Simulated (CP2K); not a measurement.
# A workflow on C2H8BN2P (SMILES C[B-]([NH3+])(P)C#N), part 2 of 4

CP2K 2026.2.

**3. The doublet anion: energy and gradient at AM1 (run 2)**

Contents of molecule.pdb:

```
HETATM    1 C    MOL A   1       9.126   9.626  11.423  1.00  0.00           C
HETATM    2 B    MOL A   1       9.583  10.393  10.150  1.00  0.00           B
HETATM    3 N    MOL A   1      10.980  11.065  10.293  1.00  0.00           N
HETATM    4 P    MOL A   1       9.991   9.203   8.836  1.00  0.00           P
HETATM    5 C    MOL A   1       8.573  11.381   9.556  1.00  0.00           C
HETATM    6 N    MOL A   1       7.769  12.092   9.105  1.00  0.00           N
HETATM    7 H    MOL A   1       9.562   8.606  11.377  1.00  0.00           H
HETATM    8 H    MOL A   1       8.015   9.571  11.433  1.00  0.00           H
HETATM    9 H    MOL A   1       9.462  10.140  12.350  1.00  0.00           H
HETATM   10 H    MOL A   1      11.606  10.307  10.537  1.00  0.00           H
HETATM   11 H    MOL A   1      11.223  11.435   9.385  1.00  0.00           H
HETATM   12 H    MOL A   1      10.973  11.784  10.999  1.00  0.00           H
HETATM   13 H    MOL A   1       9.194   8.158   9.206  1.00  0.00           H
HETATM   14 H    MOL A   1       9.224   9.648   7.796  1.00  0.00           H
END
```

Contents of job.inp:

```
&GLOBAL
  PROJECT_NAME job
  RUN_TYPE ENERGY_FORCE
  PRINT_LEVEL MEDIUM
&END

&FORCE_EVAL
  METHOD QS
  &DFT
    CHARGE -1
    MULTIPLICITY 2
    UKS T
    ! Quickstep
    &QS
      METHOD AM1
      EPS_DEFAULT 1.0E-10
      &SE
        &COULOMB
          CUTOFF [angstrom] 50
          RC_RANGE [angstrom] 0
        &END
        &EXCHANGE
          CUTOFF [angstrom] 50
          RC_RANGE [angstrom] 0
        &END
      &END
    &END
    ! no periodic images
    &POISSON
      PERIODIC NONE
      POISSON_SOLVER ANALYTIC
    &END
    &SCF
      SCF_GUESS ATOMIC
      EPS_SCF 1.0E-06
      MAX_SCF 40
      &OT
        MINIMIZER DIIS
        PRECONDITIONER FULL_SINGLE_INVERSE
      &END
      &OUTER_SCF
        EPS_SCF 1.0E-06
        MAX_SCF 5
      &END
    &END
    &PRINT
      &MOMENTS
        PERIODIC F
        REFERENCE COM
        MAX_MOMENT 1
      &END
      &MO_CUBES
        NLUMO 1
        NHOMO -1
        WRITE_CUBE F
      &END
      &HIRSHFELD OFF
      &END
    &END
  &END
  ! structure
  &SUBSYS
    ! vacuum box
    &CELL
      ABC 19.8 19.9 20.6
      PERIODIC NONE
    &END
    &TOPOLOGY
      COORD_FILE_NAME molecule.pdb
      COORD_FILE_FORMAT PDB
      CONN_FILE_FORMAT OFF
      &CENTER_COORDINATES
      &END
    &END
  &END
  ! extra output
  &PRINT
    &FORCES ON
    &END
  &END
&END
```

Started as:

```sh
OMP_NUM_THREADS=1 cp2k.psmp -i job.inp -o job.out
```

The log of the run, cut to the lines that bear on the results:

```text
CP2K| version string:                                       CP2K version 2026.2
[...]
 GLOBAL| Method name                                                        CP2K
[...]
 GLOBAL| Run type                                                   ENERGY_FORCE
[...]
                             - Atoms:                                         14
[...]
                             - Spherical basis functions:                     32
[...]
 Number of electrons:                                                         18
[...]
  *** SCF run converged in    13 steps ***
  Core-core repulsion energy [eV]:                           2786.96480690933004
  Core Hamiltonian energy [eV]:                             -1530.94822659377974
  Two-electron integral energy [eV]:                        -4466.88078459192093
  Electronic energy [eV]:                                   -3764.38861888973997
  Total energy [eV]:                                         -977.42381198041039
  Atomic reference energy [eV]:                               977.63024427167477
  Heat of formation [kcal/mol]:                                 4.76044210391981
[...]
 ENERGY| Total FORCE_EVAL ( QS ) energy [hartree]            -35.919665723083469
[...]
```

It took 1.3 s on 1 thread of Arm Neoverse V2, shared host.

(Continued in part 3 of 4.)
